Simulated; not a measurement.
# La2YbAs3: a trial structure relaxed, part 2 of 3

Where does this trial cell of La2YbAs3 go when cell and atoms are let free?

DFT PBE, scalar-relativistic, plane waves, PAW. Earlier steps stand in the parts before.

**3. Coarse relaxation**

input.yaml reads:

```yaml
crystal:
  lattice:
    - [6.55462927, 0.0, 0.0]
    - [-3.27731463, 5.67647546, 0.0]
    - [0.0, 0.0, 3.84170522]
  atoms:
    - { symbol: La, position: [0.33333333, 0.66666667, 0.0] }
    - { symbol: La, position: [0.66666667, 0.33333333, 0.0] }
    - { symbol: Yb, position: [0.0, 0.0, 0.0] }
    - { symbol: As, position: [0.5, 0.0, 0.5] }
    - { symbol: As, position: [0.5, 0.5, 0.5] }
    - { symbol: As, position: [0.0, 0.5, 0.5] }
basis:
  ecutwfc: 420
kpoints:
  mp_grid: { grid: [3, 3, 4] }
hamiltonian:
  xc: pbe
scf:
  occupations: { method: gaussian, width: 0.1 }
  lower_state_search: "off"
output:
  forces: true
  stress: true
  eigenvalues: true
relax:
  adjacent_minimum: "off"
  f_tol: 0.04
  max_steps: 70
  cell: { stress_tol: 0.4 }
```

Started as:

```
$ dft run input.yaml --threads 1 --pin off --max-ram 2048MiB --backend cpu --events-out ev --progress --plain --runs-dir out
```

What it wrote:

```text
Warning: RAYON_NUM_THREADS=1 ignored (pool sized by the plan → 1); use --threads N
Engine: dft, aarch64-unknown-linux-gnu
Pseudopotentials: kind: paw
Pseudopotential: La, paw, valence charge 11, recommended cutoff 420 eV (normal), La.paw
Pseudopotential: Yb, paw, valence charge 24, recommended cutoff 420 eV (normal), Yb.paw
Pseudopotential: As, paw, valence charge 15, recommended cutoff 420 eV (normal), As.paw
Functional definition: PBE
  parameter kappa = 0.804
  parameter beta = 0.06672455060314922
  exchange = pbe_x(kappa = kappa, mu = beta*pi^2/3)
  correlation = pbe_c(beta = beta)
Crystal: 6 atoms, lattice volume = 142.939 Å³
Basis set: ecut = 420 eV, 2761 PW (Γ), exchange–correlation on 90×90×54 points (8 copies of the dense FFT grid, shifted against one another)
Bands: 55, of which v1, the nominal top of the filled ones, is band 46 counted from 1 (45 counted from 0)
Symmetry: 24 space group operations
Space group: P6/mmm (ITA 191), of the structure as read, at distance tolerance 5.2e-5 Å
k-points: 9 of 36
Non-local potential: La, projectors of the file, l = 0: 3, l = 1: 2, l = 2: 2, l = 3: 3
Non-local potential: Yb, projectors of the file, l = 0: 3, l = 1: 2, l = 2: 2, l = 3: 3
Non-local potential: As, projectors of the file, l = 0: 2, l = 1: 2, l = 2: 3, l = 3: 1
PAW form: soft (Blöchl's): semilocal exchange-correlation on the pseudo side does not see the compensation charge
PAW one-centre angular grid: La, 590 points (default); XC on 64 Gauss nodes
PAW one-centre angular grid: Yb, 590 points (default); XC on 64 Gauss nodes
PAW one-centre angular grid: As, 590 points (default); XC on 64 Gauss nodes
Initial density: superposition of atomic densities (neutral atoms: chi_scale 0, normalization atom), corrected by the library's trained network
Initial wavefunctions: pseudopotential atomic-orbital guess
Functional: x = pbe(κ = 0.804, μ = 0.2195149727645171), c = pbe(β = 0.06672455060314922)
SCF iter   1: F=—  HF=-40864.733564 eV  |F-HF|=—  |Δ(HF+E_count)|=         —  Δρ=1.40e-2  dr2=2.70e-1  ethr=1.77e-3  ⟨swp⟩=8.4  Hψ=1972  notcnv=0
preconditioner: auto → Kerker (q_TF=auto, 2.531 Å⁻¹)  [metal: Δε(μ)=0.088 eV  Ē_g=8.054 eV  σ=0.100 eV  W_gap=0.46  n_scr=44 (ndim 8)  ℏωp=21.7 eV  f_vac=0.000  D(μ)=9.04/eV (n_scr^D=100)]
SCF iter   2: F=—  HF=-40864.714067 eV  |F-HF|=—  |Δ(HF+E_count)|=   1.95e-2  Δρ=6.75e-3  dr2=6.52e-2  ethr=2.96e-4  ⟨swp⟩=2.1  Hψ=724  notcnv=0
SCF iter   3: F=—  HF=-40864.707184 eV  |F-HF|=—  |Δ(HF+E_count)|=   6.88e-3  Δρ=2.24e-3  dr2=7.48e-3  ethr=7.16e-5  ⟨swp⟩=2.1  Hψ=702  notcnv=0
SCF iter   4: F=—  HF=-40864.705873 eV  |F-HF|=—  |Δ(HF+E_count)|=   1.31e-3  Δρ=7.40e-4  dr2=1.09e-3  ethr=8.22e-6  ⟨swp⟩=2.2  Hψ=814  notcnv=0
SCF iter   5: F=—  HF=-40864.705812 eV  |F-HF|=—  |Δ(HF+E_count)|=   6.14e-5  Δρ=2.33e-4  dr2=1.07e-4  ethr=1.20e-6  ⟨swp⟩=1.3  Hψ=502  notcnv=0
SCF iter   6: F=—  HF=-40864.705807 eV  |F-HF|=—  |Δ(HF+E_count)|=   5.33e-6  Δρ=5.55e-5  dr2=6.29e-6  ethr=1.17e-7  ⟨swp⟩=2.0  Hψ=807  notcnv=0
SCF iter   7: F=—  HF=-40864.705816 eV  |F-HF|=—  |Δ(HF+E_count)|=   9.91e-6  Δρ=2.74e-5  dr2=2.83e-6  ethr=6.91e-9  ⟨swp⟩=2.2  Hψ=862  notcnv=0
SCF iter   8: F=—  HF=-40864.705816 eV  |F-HF|=—  |Δ(HF+E_count)|=   3.22e-7  Δρ=1.63e-5  dr2=8.50e-7  ethr=3.11e-9  ⟨swp⟩=2.0  Hψ=855  notcnv=0
SCF iter   9: F=—  HF=-40864.705816 eV  |F-HF|=—  |Δ(HF+E_count)|=   3.63e-7  Δρ=6.80e-6  dr2=2.20e-7  ethr=9.34e-10  ⟨swp⟩=2.0  Hψ=808  notcnv=0
SCF iter  10: F=-40864.705816 eV  HF=-40864.705816 eV  |F-HF|=1.29e-8  |Δ(HF+E_count)|=   8.08e-9  Δρ=3.07e-6  dr2=3.11e-8  ethr=1.10e-10  ⟨swp⟩=16.3  Hψ=2627  notcnv=0
SCF 1 converged in 10 iterations: F = -40864.705816 eV  dr2 = 3.11e-8
relax step   1: F+E_penalty+E_count = -40864.70581576 eV  Δ(F+E_penalty+E_count) = +0.000e0 eV  max|allowed force component| = 2.544e-17 eV/Å  Δτ_max = 0.0000 Å  P = +27.403 GPa  Ω = 142.939 Å³  (10 SCF iters, dr2 threshold 1.00e-7 eV, accepted)
Crystal: 6 atoms, lattice volume = 157.315 Å³
Basis set: ecut = 420 eV, 3085 PW (Γ), exchange–correlation on 90×90×54 points (8 copies of the dense FFT grid, shifted against one another)
Initial density: handed on by an earlier stage of this run
Initial wavefunctions: those handed on with the density
iter 1 solved again at ethr=5.53e-4 eV; its pass at ethr=3.10e-3 eV (dr2=5.03e-1 eV) is discarded
SCF iter   1: F=—  HF=-40866.908036 eV  |F-HF|=—  |Δ(HF+E_count)|=         —  Δρ=1.12e-2  dr2=5.00e-1  ethr=5.53e-4  ⟨swp⟩=1.4  Hψ=3722  notcnv=0
preconditioner: auto → Resta (q_TF=auto, 2.490 Å⁻¹)  ε∞=7.7  [insulator: Δε(μ)=0.235 eV  Ē_g=8.002 eV  σ=0.100 eV  W_gap=0.89  n_scr=44 (ndim 8)  ℏωp=20.7 eV  f_vac=0.000  D(μ)=1.08/eV (n_scr^D=6)  ε∞_Penn≈7.7]
SCF iter   2: F=—  HF=-40866.830930 eV  |F-HF|=—  |Δ(HF+E_count)|=   7.71e-2  Δρ=8.44e-3  dr2=1.34e-1  ethr=5.50e-4  ⟨swp⟩=4.9  Hψ=997  notcnv=0  defer=1
SCF iter   3: F=—  HF=-40866.805207 eV  |F-HF|=—  |Δ(HF+E_count)|=   2.57e-2  Δρ=2.78e-3  dr2=5.16e-2  ethr=1.47e-4  ⟨swp⟩=2.8  Hψ=813  notcnv=0  defer=21
SCF iter   4: F=—  HF=-40866.797331 eV  |F-HF|=—  |Δ(HF+E_count)|=   7.88e-3  Δρ=6.95e-3  dr2=7.85e-2  ethr=5.67e-5  ⟨swp⟩=2.4  Hψ=601  notcnv=0  defer=21
SCF iter   5: F=—  HF=-40866.794462 eV  |F-HF|=—  |Δ(HF+E_count)|=   2.87e-3  Δρ=3.43e-3  dr2=2.05e-2  ethr=5.67e-5  ⟨swp⟩=1.1  Hψ=487  notcnv=0  defer=21
SCF iter   6: F=—  HF=-40866.793817 eV  |F-HF|=—  |Δ(HF+E_count)|=   6.44e-4  Δρ=1.69e-3  dr2=4.96e-3  ethr=2.26e-5  ⟨swp⟩=1.0  Hψ=457  notcnv=0  defer=21
SCF iter   7: F=—  HF=-40866.793724 eV  |F-HF|=—  |Δ(HF+E_count)|=   9.30e-5  Δρ=2.43e-4  dr2=1.95e-4  ethr=5.45e-6  ⟨swp⟩=2.0  Hψ=669  notcnv=0  defer=21
SCF iter   8: F=—  HF=-40866.793822 eV  |F-HF|=—  |Δ(HF+E_count)|=   9.80e-5  Δρ=7.90e-4  dr2=1.18e-3  ethr=2.14e-7  ⟨swp⟩=3.0  Hψ=994  notcnv=0  defer=26
SCF iter   9: F=—  HF=-40866.793759 eV  |F-HF|=—  |Δ(HF+E_count)|=   6.30e-5  Δρ=2.82e-4  dr2=1.34e-4  ethr=2.14e-7  ⟨swp⟩=2.3  Hψ=760  notcnv=0  defer=29
SCF iter  10: F=—  HF=-40866.793753 eV  |F-HF|=—  |Δ(HF+E_count)|=   6.02e-6  Δρ=7.90e-5  dr2=1.14e-5  ethr=1.47e-7  ⟨swp⟩=1.0  Hψ=496  notcnv=0  defer=29
SCF iter  11: F=—  HF=-40866.793753 eV  |F-HF|=—  |Δ(HF+E_count)|=   5.07e-7  Δρ=2.27e-5  dr2=9.74e-7  ethr=1.25e-8  ⟨swp⟩=2.0  Hψ=759  notcnv=0  defer=29
SCF iter  12: F=-40866.793753 eV  HF=-40866.793753 eV  |F-HF|=6.24e-9  |Δ(HF+E_count)|=   3.60e-8  Δρ=1.53e-6  dr2=6.22e-9  ethr=6.59e-10  ⟨swp⟩=17.6  Hψ=3196  notcnv=0
SCF 2 converged in 12 iterations: F = -40866.793753 eV  dr2 = 6.22e-9
relax step   2: F+E_penalty+E_count = -40866.79375267 eV  Δ(F+E_penalty+E_count) = -2.088e0 eV  max|allowed force component| = 3.855e-17 eV/Å  Δτ_max = 0.0000 Å  P = +14.957 GPa  Ω = 157.315 Å³  energy of the carried Pulay correction = -2.603e-3 eV  (12 SCF iters, dr2 threshold 6.00e-7 eV, accepted)
Crystal: 6 atoms, lattice volume = 174.429 Å³
Basis set: ecut = 420 eV, 3453 PW (Γ), exchange–correlation on 90×90×54 points (8 copies of the dense FFT grid, shifted against one another)
iter 1 solved again at ethr=4.26e-4 eV; its pass at ethr=3.10e-3 eV (dr2=3.88e-1 eV) is discarded
SCF iter   1: F=—  HF=-40868.020335 eV  |F-HF|=—  |Δ(HF+E_count)|=         —  Δρ=8.59e-3  dr2=3.87e-1  ethr=4.26e-4  ⟨swp⟩=2.1  Hψ=3859  notcnv=0
preconditioner: auto → Resta (q_TF=auto, 2.448 Å⁻¹)  ε∞=7.3  [insulator: Δε(μ)=0.209 eV  Ē_g=7.839 eV  σ=0.100 eV  W_gap=0.69  n_scr=44 (ndim 8)  ℏωp=19.7 eV  f_vac=0.003  D(μ)=1.35/eV (n_scr^D=6)  ε∞_Penn≈7.3]
SCF iter   2: F=—  HF=-40867.949956 eV  |F-HF|=—  |Δ(HF+E_count)|=   7.04e-2  Δρ=4.29e-3  dr2=9.56e-2  ethr=4.25e-4  ⟨swp⟩=4.7  Hψ=1089  notcnv=0  defer=9
SCF iter   3: F=—  HF=-40867.925980 eV  |F-HF|=—  |Δ(HF+E_count)|=   2.40e-2  Δρ=3.10e-3  dr2=2.15e-2  ethr=1.05e-4  ⟨swp⟩=3.3  Hψ=911  notcnv=0  defer=29
SCF iter   4: F=—  HF=-40867.922191 eV  |F-HF|=—  |Δ(HF+E_count)|=   3.79e-3  Δρ=8.68e-4  dr2=5.83e-3  ethr=2.37e-5  ⟨swp⟩=2.3  Hψ=761  notcnv=0  defer=29
SCF iter   5: F=—  HF=-40867.921064 eV  |F-HF|=—  |Δ(HF+E_count)|=   1.13e-3  Δρ=8.08e-4  dr2=1.37e-3  ethr=6.41e-6  ⟨swp⟩=2.2  Hψ=749  notcnv=0  defer=29
SCF iter   6: F=—  HF=-40867.920848 eV  |F-HF|=—  |Δ(HF+E_count)|=   2.16e-4  Δρ=1.27e-4  dr2=8.45e-5  ethr=1.51e-6  ⟨swp⟩=2.1  Hψ=813  notcnv=0  defer=29
SCF iter   7: F=—  HF=-40867.920898 eV  |F-HF|=—  |Δ(HF+E_count)|=   5.00e-5  Δρ=3.25e-4  dr2=2.18e-4  ethr=9.28e-8  ⟨swp⟩=3.0  Hψ=1233  notcnv=0  defer=25
SCF iter   8: F=—  HF=-40867.920882 eV  |F-HF|=—  |Δ(HF+E_count)|=   1.57e-5  Δρ=2.69e-5  dr2=1.36e-6  ethr=9.28e-8  ⟨swp⟩=2.8  Hψ=921  notcnv=0  defer=25
SCF iter   9: F=—  HF=-40867.920882 eV  |F-HF|=—  |Δ(HF+E_count)|=   2.44e-8  Δρ=7.33e-5  dr2=1.02e-5  ethr=6.59e-10  ⟨swp⟩=17.6  Hψ=3700  notcnv=0
SCF iter  10: F=-40867.920881 eV  HF=-40867.920881 eV  |F-HF|=3.86e-7  |Δ(HF+E_count)|=   5.46e-7  Δρ=1.32e-5  dr2=3.65e-7  ethr=6.59e-10  ⟨swp⟩=6.8  Hψ=2679  notcnv=0
SCF 3 converged in 10 iterations: F = -40867.920881 eV  dr2 = 3.65e-7
relax step   3: F+E_penalty+E_count = -40867.92088097 eV  Δ(F+E_penalty+E_count) = -1.127e0 eV  max|allowed force component| = 5.320e-17 eV/Å  Δτ_max = 0.0000 Å  P = +5.516 GPa  Ω = 174.429 Å³  energy of the carried Pulay correction = -5.395e-3 eV  (10 SCF iters, dr2 threshold 6.00e-7 eV, accepted)
[... 15 lines left out ...]
relax step   4: F+E_penalty+E_count = -40868.17047979 eV  Δ(F+E_penalty+E_count) = -2.496e-1 eV  max|allowed force component| = 1.349e-17 eV/Å  Δτ_max = 0.0000 Å  P = +1.097 GPa  Ω = 187.251 Å³  energy of the carried Pulay correction = -7.299e-3 eV  (10 SCF iters, dr2 threshold 6.00e-7 eV, accepted)
[... 12 lines left out ...]
relax step   5: F+E_penalty+E_count = -40868.18276247 eV  Δ(F+E_penalty+E_count) = -1.228e-2 eV  max|allowed force component| = 2.698e-17 eV/Å  Δτ_max = 0.0000 Å  P = +0.107 GPa  Ω = 190.578 Å³  energy of the carried Pulay correction = -7.770e-3 eV  (7 SCF iters, dr2 threshold 6.00e-7 eV, accepted)
[... 12 lines left out ...]
relax step   6: F+E_penalty+E_count = -40868.21221352 eV  Δ(F+E_penalty+E_count) = -2.945e-2 eV  max|allowed force component| = 4.086e-17 eV/Å  Δτ_max = 0.0000 Å  P = +0.360 GPa  Ω = 190.578 Å³  stress off target by 5.11e-1 GPa  SCF on the basis re-selected at this cell (its energy is not comparable with the rows above)  (7 SCF iters)
[... 12 lines left out ...]
relax step   7: F+E_penalty+E_count = -40868.21355397 eV  Δ(F+E_penalty+E_count) = -1.340e-3 eV  max|allowed force component| = 2.621e-17 eV/Å  Δτ_max = 0.0000 Å  P = +0.031 GPa  Ω = 191.870 Å³  energy of the carried Pulay correction = -2.057e-4 eV  (6 SCF iters, dr2 threshold 6.00e-7 eV, accepted)
iter 1 solved again at ethr=4.53e-7 eV; its pass at ethr=3.10e-3 eV (dr2=4.12e-4 eV) is discarded
SCF iter   1: F=—  HF=-40868.213728 eV  |F-HF|=—  |Δ(HF+E_count)|=         —  Δρ=7.70e-6  dr2=5.72e-8  ethr=4.53e-7  ⟨swp⟩=3.6  Hψ=3448  notcnv=0
eigensolver tolerance schedule: the retry pair's looser diagonalisation over-reported the residual by 7200.58 of it (diagonalisation noise at an unbounded share of the residual, at the tolerance the schedule requests for it); recorded, not acted on — ethr = c·dr2/N_el stays at c = 1.0e-1
preconditioner: auto → Resta (q_TF=auto, 2.409 Å⁻¹)  ε∞=7.1  [insulator: Δε(μ)=0.274 eV  Ē_g=7.618 eV  σ=0.100 eV  W_gap=0.86  n_scr=44 (ndim 8)  ℏωp=18.8 eV  f_vac=0.000  D(μ)=1.82/eV (n_scr^D=6)  ε∞_Penn≈7.1]
SCF iter   2: F=—  HF=-40868.213772 eV  |F-HF|=—  |Δ(HF+E_count)|=   4.46e-5  Δρ=6.45e-6  dr2=5.20e-8  ethr=6.28e-11  ⟨swp⟩=4.0  Hψ=1610  notcnv=0
SCF iter   3: F=—  HF=-40868.213772 eV  |F-HF|=—  |Δ(HF+E_count)|=   8.67e-8  Δρ=2.63e-6  dr2=1.29e-8  ethr=5.71e-11  ⟨swp⟩=2.0  Hψ=566  notcnv=0
iter 4 did not close the SCF: its close was put off for the readings that it lacked (scf_convergence_deferred on its scf_iter line)
SCF iter   4: F=-40868.213772 eV  HF=-40868.213772 eV  |F-HF|=1.02e-10  |Δ(HF+E_count)|=   8.93e-9  Δρ=6.10e-7  dr2=1.09e-9  ethr=1.42e-11  ⟨swp⟩=2.3  Hψ=788  notcnv=0
iter 5 did not close the SCF: its close was put off for the readings that it lacked (scf_convergence_deferred on its scf_iter line)
SCF iter   5: F=-40868.213772 eV  HF=-40868.213772 eV  |F-HF|=7.28e-12  |Δ(HF+E_count)|=  4.44e-10  Δρ=3.01e-7  dr2=4.01e-10  ethr=1.19e-12  ⟨swp⟩=2.0  Hψ=883  notcnv=0
SCF iter   6: F=-40868.213772 eV  HF=-40868.213772 eV  |F-HF|=2.91e-11  |Δ(HF+E_count)|=  8.00e-11  Δρ=1.21e-7  dr2=4.06e-11  ethr=1.00e-12  ⟨swp⟩=24.2  Hψ=2492  notcnv=0
SCF 8 converged in 6 iterations: F = -40868.213772 eV  dr2 = 4.06e-11
relax step   8: F+E_penalty+E_count = -40868.21377231 eV  Δ(F+E_penalty+E_count) = -2.183e-4 eV  max|allowed force component| = 3.007e-17 eV/Å  Δτ_max = 0.0000 Å  P = +0.031 GPa  Ω = 191.870 Å³  stress off target by 4.48e-2 GPa  SCF on the basis re-selected at this cell (its energy is not comparable with the rows above)  (6 SCF iters)
basis re-selected at this cell: Δ(F+E_penalty+E_count) = -2.183e-4 eV, ΔP = -0.001 GPa vs the last step (what re-selecting the basis moved, of the pressure what is left beyond the Pulay correction that the steps carried, after the strain that the cell walked since its last selection, with what the two solves' SCF thresholds leave and, on support functions, any second-order correction that the steps lacked; it is no measure of the basis error at this ecutwfc). This SCF's stress stands 4.48e-2 GPa from its target on what of the cell is left free (relax.cell.stress_tol is 4.00e-1 GPa) and its largest allowed force component is 3.01e-17 eV/Å (relax.f_tol is 4.00e-2 eV/Å): within both
SCF converged after 6 iterations
Free energy (F): -40868.213772 eV
Harris-Foulkes:  -40868.213772 eV  (|F-HF|=2.91e-11)
Internal energy: -40868.204668 eV  (E = F + TS)
E sigma→0 (E₀):  -40868.209220 eV
Entropy (-TS):   -0.009104 eV (-1.517 meV/atom)
Fermi energy:    9.052133 eV
--- Per-component energies (eV) ---
  E_band       = -878.043692
  E_kinetic    = 1039.459475
  E_local      = -13285.426975  (includes V_loc(G=0)·N_el)
  E_nonlocal   = -1256.035899
  E_hartree    = 6340.574739
  E_xc         = -676.294433
  E_vxc        = -731.723921  (∫ρ·V_xc dr)
  E_paw        = -23699.762067  (= ΣΔE_a)
  E_vpaw       = 674.533821  (= ΣTr[D̂ρ^β])
  E_aug_tail   = 0.000026  (compensation charges beyond the density's cutoff)
  E_ewald      = -9330.719535
  E_smearing   = -0.009104  (= −TS)
  E_closure    = -0.000000  (closes the sum)
  Σ components = -40868.213772   (vs F -40868.213772, Δ=0.00e0)
--- Forces (eV/Å), atoms counted from 1 ---
  atom   1  La     0.00000000     0.00000000     0.00000000
  atom   2  La     0.00000000    -0.00000000     0.00000000
  atom   3  Yb     0.00000000    -0.00000000     0.00000000
  atom   4  As     0.00000000     0.00000000     0.00000000
  atom   5  As     0.00000000     0.00000000     0.00000000
  atom   6  As    -0.00000000     0.00000000     0.00000000
  max |Σ_I F_I| component: 9.25e-18 eV/Å
--- Stress (GPa, compression-positive) ---
        0.023809      -0.000000      -0.000000
       -0.000000       0.023809      -0.000000
       -0.000000      -0.000000       0.044802
  P = ⅓ Tr σ = 0.0308 GPa (0.308 kbar)
--- Band table (eV; the first three rows and the last of 9) ---
  k-point 0: bands = ["-42.8246", "-25.8109", "-25.8071", "-25.8071", "-25.7943", "-25.7943", "-25.7895", "-25.7477", "-25.7477", "-25.7471", "-25.7053", "-25.7027", "-25.7027", "-25.6844", "-25.6811", "-25.6811", "-22.9394", "-22.9028", "-15.2898", "-15.2653", "-15.2653", "-7.0610", "-7.0610", "-6.6963", "-6.6750", "-6.6750", "-6.5652", "-1.5264", "0.0786", "0.0786", "5.0964", "6.5274", "6.5274", "7.2059", "7.2059", "7.3610", "8.7033", "8.8103", "8.8206", "8.8206", "8.8311", "8.8475", "8.8475", "8.9263", "9.4852", "9.4852", "9.6220", "9.7468", "10.9531", "10.9531", "11.2751", "11.2751", "11.2792", "11.2792", "11.3434"]
  k-point 1: bands = ["-42.8243", "-25.8101", "-25.8070", "-25.8070", "-25.7943", "-25.7943", "-25.7895", "-25.7478", "-25.7478", "-25.7471", "-25.7081", "-25.7029", "-25.7029", "-25.6841", "-25.6808", "-25.6808", "-22.9323", "-22.8908", "-15.3044", "-15.2640", "-15.2640", "-6.9952", "-6.9918", "-6.9918", "-6.7449", "-6.6481", "-6.6481", "-0.8779", "-0.2350", "-0.2350", "6.0475", "6.4112", "6.4112", "6.6110", "7.3715", "7.3715", "8.7887", "8.8219", "8.8219", "8.8236", "8.8311", "8.8316", "8.8415", "8.8415", "8.9746", "8.9746", "9.9862", "10.6217", "11.0232", "11.0232", "11.3279", "11.3279", "11.3797", "11.4833", "11.4833"]
  k-point 2: bands = ["-42.8241", "-25.8092", "-25.8069", "-25.8069", "-25.7943", "-25.7943", "-25.7895", "-25.7478", "-25.7478", "-25.7472", "-25.7109", "-25.7031", "-25.7031", "-25.6837", "-25.6806", "-25.6806", "-22.9252", "-22.8789", "-15.3189", "-15.2628", "-15.2628", "-7.2534", "-6.9190", "-6.9190", "-6.9141", "-6.6208", "-6.6208", "-0.5315", "-0.5315", "-0.1835", "5.6105", "6.2045", "6.2045", "7.3055", "7.5448", "7.5448", "8.8179", "8.8312", "8.8338", "8.8343", "8.8343", "8.8356", "8.8356", "9.2487", "9.2487", "9.9740", "9.9740", "10.2031", "10.3391", "10.7952", "11.5186", "11.5753", "11.5753", "11.6108", "11.6335"]
  k-point 8: bands = ["-42.8241", "-25.8081", "-25.8081", "-25.8069", "-25.7943", "-25.7919", "-25.7919", "-25.7478", "-25.7475", "-25.7475", "-25.7070", "-25.7070", "-25.7031", "-25.6822", "-25.6822", "-25.6806", "-22.9021", "-22.9021", "-15.3189", "-15.2626", "-15.2626", "-7.0898", "-7.0898", "-6.9476", "-6.7721", "-6.7721", "-6.5916", "-0.5625", "-0.3510", "-0.3510", "6.6316", "6.6316", "7.0330", "7.1173", "7.1173", "7.4674", "7.8085", "8.4062", "8.7397", "8.7397", "8.8186", "8.8332", "8.8404", "8.8404", "8.8538", "8.9216", "8.9216", "10.4395", "10.4395", "11.4543", "11.4543", "11.4901", "11.4901", "11.7440", "11.7445"]
--- Relaxed structure (6 steps of the walk, 6 accepted, 2 SCFs on fresh bases) ---
  F+E_penalty+E_count = -40868.21377231 eV   max|allowed force component| = 3.007e-17 eV/Å   (the final SCF, on the basis selected at the relaxed cell)
  cell:  # Å, volume = 191.8698 Å³
    - [7.138055080133859, -3.1437008366012135e-9, -1.1797827645682801e-26]
    - [-3.5690275373444047, 6.181737034580339, 2.31991136082997e-17]
    - [3.537699065592787e-34, 1.5700615012272948e-17, 4.348267465836495]
  atoms:
    - { symbol: La, position: [0.33333333333333326, 0.6666666666666667, -7.703719777548943e-34] }
    - { symbol: La, position: [0.6666666666666665, 0.3333333333333333, 7.703719777548943e-34] }
    - { symbol: Yb, position: [4.643470824658408e-35, 5.38964712488395e-35, 0.0] }
    - { symbol: As, position: [0.5, -3.901466162648551e-26, 0.5] }
    - { symbol: As, position: [0.4999999999999999, 0.5, 0.5] }
    - { symbol: As, position: [-6.349596770478902e-19, 0.5, 0.5] }
```

It took 71 s on 1 thread of Arm Neoverse V1, shared host; peak memory 0.5 GiB.

Relaxation path:

| step | energy from step 1 (eV/cell) | largest force component (eV/Å) | pressure (GPa) | volume (Å³) |
| --- | --- | --- | --- | --- |
| 1 | 0.0000 | 0.0000 | 27.40 | 142.94 |
| 2 | -2.0879 | 0.0000 | 14.96 | 157.31 |
| 3 | -3.2151 | 0.0000 | 5.52 | 174.43 |
| 4 | -3.4647 | 0.0000 | 1.10 | 187.25 |
| 5 | -3.4769 | 0.0000 | 0.11 | 190.58 |
| 6 | -3.5064 | 0.0000 | 0.36 | 190.58 |
| 7 | -3.5077 | 0.0000 | 0.03 | 191.87 |
| 8 | -3.5080 | 0.0000 | 0.03 | 191.87 |

Step 1 is the start. Steps 6, 8 each repeat the geometry before them on a plane-wave basis chosen anew, so the energy can jump there without any move.

|  | before | after | change |
| --- | --- | --- | --- |
| a (Å) | 6.555 | 7.138 | +8.9 % |
| b (Å) | 6.555 | 7.138 | +8.9 % |
| c (Å) | 3.842 | 4.348 | +13.2 % |
| volume (Å³/atom) | 23.82 | 31.98 | +34.2 % |
| shortest distance (Å) | 2.696 | 2.995 | +11.1 % |
| space group (0.01 Å) | P6/mmm | P6/mmm | same |

The run keeps the 24 symmetry operations of the start, so it could not have lowered the symmetry.

(Continued in part 3 of 3.)
